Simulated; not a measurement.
# SeO2 (selenium dioxide) at 6 levels

Aim: a comparison of 6 runs (BHLYP/STO-3G, CAM-B3LYP/STO-3G, PBE/STO-3G, UPBE0/STO-3G, r2SCAN0/STO-3G, wB97X/STO-3G) of SeO2 (selenium dioxide). 

Program for the calculation: unnamed code.

54 further runs of the same task are left out: 22 that didn't finish, 32 set aside as unsound or not needed.

### 1 The structure to begin with

The species is SeO2 (3 atoms), meant as a singlet with charge 0. SMILES: `O=[Se]=O`. The Se2–O1 distance was set to 3.198 Å, away from the relaxed value. At this shape a bond of the SMILES string is far longer than usual.

Bond lengths: Se2–O3 1.599 Å.

### 2 The energy at BHLYP/STO-3G (run 1)

molecule.yaml reads:

```yaml
crystal:
  periodic: [false, false, false]
  atoms:
    - {symbol: O, position_ang: [1.415895, -2.515038, 0.450955]}
    - {symbol: Se, position_ang: [-0.515880, -0.067700, -0.261270]}
    - {symbol: O, position_ang: [0.065880, 1.359070, 0.166440]}
basis:
  gaussian: {orbitals: STO-3G}
hamiltonian: {xc: {name: BHLYP}}
accuracy: high
```

On the command line:

```sh
$ dft run molecule.yaml --threads 1 --pin off --max-ram 3480MiB --events-out events.jsonl --progress --plain --runs-dir runs
```

What it wrote:

```text
Warning: RAYON_NUM_THREADS=1 ignored (pool sized by the plan → 1); use --threads N
Functional definition: BHLYP
  name "BHLYP"
  parameter a = 0.5
  exchange = (1 - a)*b88_x + a*exact_x
  correlation = lyp_c
381 factors; integrals over basis functions are off by at most 1.6e-8 eV
mean field evaluation 1: about -68610.7695 eV, gradient 2.5e1 eV
mean field evaluation 2: about -68431.3618 eV, gradient 1.4e1 eV
mean field evaluation 4: about -68525.6014 eV, gradient 1.2e2 eV
mean field evaluation 8: about -68650.6251 eV, gradient 5.2e0 eV
mean field evaluation 16: about -68651.9133 eV, gradient 2.5e-7 eV
mean field evaluation 32: about -68652.0187 eV, gradient 4.2e-3 eV
mean field evaluation 64: about -68652.0042 eV, gradient 1.3e-1 eV
mean field -68652.01867844 eV, -2522.9151524229 hartree, gradient 4.2e-9 eV, S^2 0.000000; 5 other end points of the search recorded, 0 dependent functions left out
reference -68652.01869399 eV, -2522.9151529946 hartree; 25, 25 occupied and 3, 3 virtual orbitals, 381 factors
Total energy: -68652.01869399 eV, -2522.9151529946 hartree
```

It took 6 s on 1 thread of Intel Xeon Platinum 8375C at 2.90GHz (Ice Lake), shared host; peak memory 0.11 GiB.

### 3 The energy at CAM-B3LYP/STO-3G (run 2)

Edit molecule.yaml of step 2 so:

```diff
@@ -7,4 +7,9 @@
 basis:
-  gaussian: {orbitals: STO-3G}
-hamiltonian: {xc: {name: BHLYP}}
+  gaussian:
+    orbitals: STO-3G
 accuracy: high
+hamiltonian:
+  xc: {name: CAM-B3LYP}
+magnetization:
+  spin_polarized: false
+  initial_magnetization: 0
```

On the command line:

```sh
$ dft run molecule.yaml --threads 1 --pin off --max-ram 3480MiB --events-out events.jsonl --progress --plain --runs-dir runs
```

What it wrote, shortened:

```text
Warning: RAYON_NUM_THREADS=1 ignored (pool sized by the plan → 1); use --threads N
Functional definition: CAM-B3LYP
  name "CAM-B3LYP"
[...]
381 factors; integrals over basis functions are off by at most 1.6e-8 eV
137 factors; integrals over basis functions are off by at most 6.0e-10 eV
[...]
mean field -68650.31810794 eV, -2522.8526576098 hartree, gradient 7.8e-8 eV, S^2 0.000000; 4 other end points of the search recorded, 0 dependent functions left out
reference -68650.31811893 eV, -2522.8526580139 hartree; 25, 25 occupied and 3, 3 virtual orbitals, 381 factors
Total energy: -68650.31811893 eV, -2522.8526580139 hartree
```

Run time: 2.7 s. Hardware: 1 thread of Intel Xeon Platinum 8375C at 2.90GHz (Ice Lake), shared host; peak memory 0.11 GiB.

Runs 3 to 5 aren't shown in full; the table further down has their settings and results.

### 4 A single-point energy at wB97X/STO-3G (run 6)

run.yaml reads:

```yaml
crystal:
  periodic: [false, false, false]
  atoms:
    - {symbol: O, position_ang: [1.415895, -2.515038, 0.450955]}
    - {symbol: Se, position_ang: [-0.515880, -0.067700, -0.261270]}
    - {symbol: O, position_ang: [0.065880, 1.359070, 0.166440]}
basis:
  gaussian:
    orbitals: STO-3G
hamiltonian:
  xc: {name: wB97X}
accuracy: high
```

On the command line:

```sh
$ dft run run.yaml --threads 1 --pin off --max-ram 3480MiB --events-out events.jsonl --progress --plain --runs-dir runs
```

What it wrote, shortened:

```text
Warning: RAYON_NUM_THREADS=1 ignored (pool sized by the plan → 1); use --threads N
Functional definition: wB97X
  name "wB97X"
[...]
      + exact_x_lr(omega)
[...]
      + integral(e_c_pw_opposite_spin*poly(b97_u_opposite, 1, cos1, cos2, cos3, cos4))
381 factors; integrals over basis functions are off by at most 1.6e-8 eV
124 factors; integrals over basis functions are off by at most 1.6e-9 eV
[...]
mean field -68651.61659410 eV, -2522.9003760961 hartree, gradient 7.8e-8 eV, S^2 0.000000; 4 other end points of the search recorded, 0 dependent functions left out
reference -68651.61659312 eV, -2522.9003760602 hartree; 25, 25 occupied and 3, 3 virtual orbitals, 381 factors
Total energy: -68651.61659312 eV, -2522.9003760602 hartree
```

It took 17 s on 1 thread of Intel Xeon Platinum 8375C at 2.90GHz (Ice Lake), shared host; peak memory 0.24 GiB.

### 5 The series

| run | level | energy (Eh) | wall time |
| --- | --- | --- | --- |
| 1 | BHLYP/STO-3G | -2522.915153 | 6 s |
| 2 | CAM-B3LYP/STO-3G | -2522.852658 | 2.7 s |
| 3 | PBE/STO-3G | -2522.354220 | 5.1 s |
| 4 | UPBE0/STO-3G | -2522.682348 | 20 s |
| 5 | r2SCAN0/STO-3G | -2522.938929 | 5.4 s |
| 6 | wB97X/STO-3G | -2522.900376 | 17 s |

### 6 What came out

| quantity | value |
| --- | --- |
| run 6: total energy | -2522.90038 Eh |

In words: Totals of different functionals can't be ranked against each other. In runs 1, 2, 3, 4, 5, 6 the basis is minimal, so the values are rough. In runs 1, 2, 3, 5, 6 a closed-shell determinant meets a far-stretched bond, which it describes badly. Spin contamination of the reference: run 4 ⟨S²⟩ = 1.99. Where it is this large, the reference is a mixture of spin states, and values that rest on it are in doubt. All runs together took 56 s, the longest 20 s.
